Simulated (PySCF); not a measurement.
**HF/6-311+G(d,p) run of C2H7BCl− (SMILES CC[BH2-]Cl)**

What is the vertical ionisation energy of C2H7BCl− at HF/6-311+G**? The job is set up through a Python script.

The calculation is run with PySCF 2.14.0.

### 1 The molecule

The species is C2H7BCl− (11 atoms), meant as a singlet with charge -1. As SMILES, `CC[BH2-]Cl`. The shape is that of a GFN2-xTB optimisation. This is one conformer, not always the lowest.

Bond lengths: C1–C2 1.526 Å, C2–B3 1.637 Å, B3–Cl4 1.893 Å, C1–H5 1.090 Å, C1–H6 1.096 Å, C1–H7 1.090 Å, C2–H8 1.097 Å, C2–H9 1.097 Å, B3–H10 1.208 Å, B3–H11 1.208 Å. Some angles: C1–C2–B3 112.3°, C2–B3–Cl4 107.0°, C1–C2–H8 108.4°, C1–C2–H9 108.4°, B3–C2–H8 110.7°, B3–C2–H9 110.7°, C2–C1–H5 110.2°, C2–C1–H6 112.3°, C2–C1–H7 110.2°, C2–B3–H10 112.7°.

### 2 The energy at HF/6-311+G(d,p)

Contents of run.py:

```python
# CC[BH2-]Cl
from pyscf import gto

mol = gto.M(
    atom='''
C        0.055680       1.377640       0.162050
C       -0.601650       0.007010       0.025380
B        0.496790      -1.192550      -0.163010
Cl      -0.473090      -2.811970      -0.311800
H        0.651440       1.598610      -0.723690
H       -0.679580       2.179800       0.289090
H        0.724530       1.389410       1.022690
H       -1.220590      -0.170170       0.913460
H       -1.292500       0.037680      -0.826130
H        1.126200      -1.090810      -1.188690
H        1.212780      -1.324640       0.800660
''',
    basis='6-311+g**',
    charge=-1,
    verbose=3,
    max_memory=1860,
)

hf = mol.RHF()
hf.conv_tol = 1e-10
hf.kernel()
if not hf.converged:
    hf = hf.newton().run(hf.mo_coeff, hf.mo_occ)

e_tot = hf.e_tot
print('E(%s) = %.9f' % ('HF', e_tot))
```

Launch:

```sh
$ OMP_NUM_THREADS=1 python run.py
```

The program printed:

```text
converged SCF energy = -564.088512324479
E(HF) = -564.088512324
```

Run time: 4.8 s. Hardware: 1 thread of Arm Neoverse V2, shared host; peak memory 0.46 GiB.

### 3 Doublet neutral C2H7BCl

Contents of run.py:

```python
from pyscf import gto

mol = gto.Mole()
mol.atom = [
    ('C', (0.055680, 1.377640, 0.162050)),
    ('C', (-0.601650, 0.007010, 0.025380)),
    ('B', (0.496790, -1.192550, -0.163010)),
    ('Cl', (-0.473090, -2.811970, -0.311800)),
    ('H', (0.651440, 1.598610, -0.723690)),
    ('H', (-0.679580, 2.179800, 0.289090)),
    ('H', (0.724530, 1.389410, 1.022690)),
    ('H', (-1.220590, -0.170170, 0.913460)),
    ('H', (-1.292500, 0.037680, -0.826130)),
    ('H', (1.126200, -1.090810, -1.188690)),
    ('H', (1.212780, -1.324640, 0.800660)),
]
mol.spin = 1
mol.verbose = 4
mol.max_memory = 1860
mol.basis = '6-311+g**'
mol.charge = 0
mol.build()

myscf = mol.UHF()
myscf.conv_tol = 1e-10
myscf.kernel()
if not myscf.converged:
    myscf = myscf.newton().run(myscf.mo_coeff, myscf.mo_occ)

e_tot = myscf.e_tot
print('E = %.10f Eh' % e_tot)
```

Launch:

```sh
$ OMP_NUM_THREADS=1 python run.py
```

The program printed:

```text
PySCF version 2.14.0

[INPUT] num. atoms = 11
[INPUT] num. electrons = 41
[INPUT] charge = 0
[INPUT] spin (= nelec alpha-beta = 2S) = 1
[INPUT] symmetry False subgroup None
[INPUT] Mole.unit = angstrom
[INPUT] Symbol           X                Y                Z      unit          X                Y                Z       unit  Magmom
[INPUT]  1 C      0.055680000000   1.377640000000   0.162050000000 AA    0.105219950616   2.603362298246   0.306230118486 Bohr   0.0
[INPUT]  2 C     -0.601650000000   0.007010000000   0.025380000000 AA   -1.136953722845   0.013246980133   0.047961249041 Bohr   0.0
[INPUT]  3 B      0.496790000000  -1.192550000000  -0.163010000000 AA    0.938797041423  -2.253592889850  -0.308044255565 Bohr   0.0
[INPUT]  4 Cl    -0.473090000000  -2.811970000000  -0.311800000000 AA   -0.894010532270  -5.313853170493  -0.589216605639 Bohr   0.0
[INPUT]  5 H      0.651440000000   1.598610000000  -0.723690000000 AA    1.231043186587   3.020935079991  -1.367575899086 Bohr   0.0
[INPUT]  6 H     -0.679580000000   2.179800000000   0.289090000000 AA   -1.284220079732   4.119225006327   0.546300925351 Bohr   0.0
[INPUT]  7 H      0.724530000000   1.389410000000   1.022690000000 AA    1.369163269031   2.625604374732   1.932604010331 Bohr   0.0
[INPUT]  8 H     -1.220590000000  -0.170170000000   0.913460000000 AA   -2.306580810383  -0.321574694617   1.726189225745 Bohr   0.0
[INPUT]  9 H     -1.292500000000   0.037680000000  -0.826130000000 AA   -2.442471016000   0.071204880374  -1.561159443287 Bohr   0.0
[INPUT] 10 H      1.126200000000  -1.090810000000  -1.188690000000 AA    2.128209561485  -2.061332153937  -2.246298547009 Bohr   0.0
[INPUT] 11 H      1.212780000000  -1.324640000000   0.800660000000 AA    2.291822049350  -2.503206813644   1.513028118894 Bohr   0.0

nuclear repulsion = 142.834301729698
number of shells = 72
number of NR pGTOs = 213
number of NR cGTOs = 138
basis = 6-311+g**
ecp = {}

[... 97 lines left out ...]
converged SCF energy = -563.944895322703  <S^2> = 0.76407164  2S+1 = 2.0140225
E = -563.9448953227 Eh
```

Run time: 11 s. Hardware: 1 thread of Arm Neoverse V2, shared host; peak memory 0.47 GiB.

### 4 Outcome

At HF/6-311+G**:

| quantity | value |
| --- | --- |
| singlet C2H7BCl−: total energy | -564.08851 Eh |
| singlet C2H7BCl−: HOMO energy | -5.21 eV |
| singlet C2H7BCl−: LUMO energy | 4.84 eV |
| singlet C2H7BCl−: HOMO–LUMO gap (to an unbound level, set by the basis) | 10.05 eV |
| doublet neutral C2H7BCl: total energy | -563.94490 Eh |
| doublet neutral C2H7BCl: dipole moment | 4.51 D |
| doublet neutral C2H7BCl: HOMO energy (highest over α and β) | -10.90 eV |
| doublet neutral C2H7BCl: LUMO energy (lowest over α and β) | -2.31 eV |
| doublet neutral C2H7BCl: ⟨S²⟩ | 0.764 |
| vertical detachment energy (to the doublet neutral) | 3.908 eV |

In words: Removing an electron at fixed nuclei costs 3.91 eV (90 kcal/mol). −ε(HOMO) before ionisation, 5.21 eV, is 1.30 eV above this ionisation energy. Mulliken charges (doublet neutral C2H7BCl) run from -0.50 on C1 to +0.18 on H8; in a basis this large or diffuse they mean little.
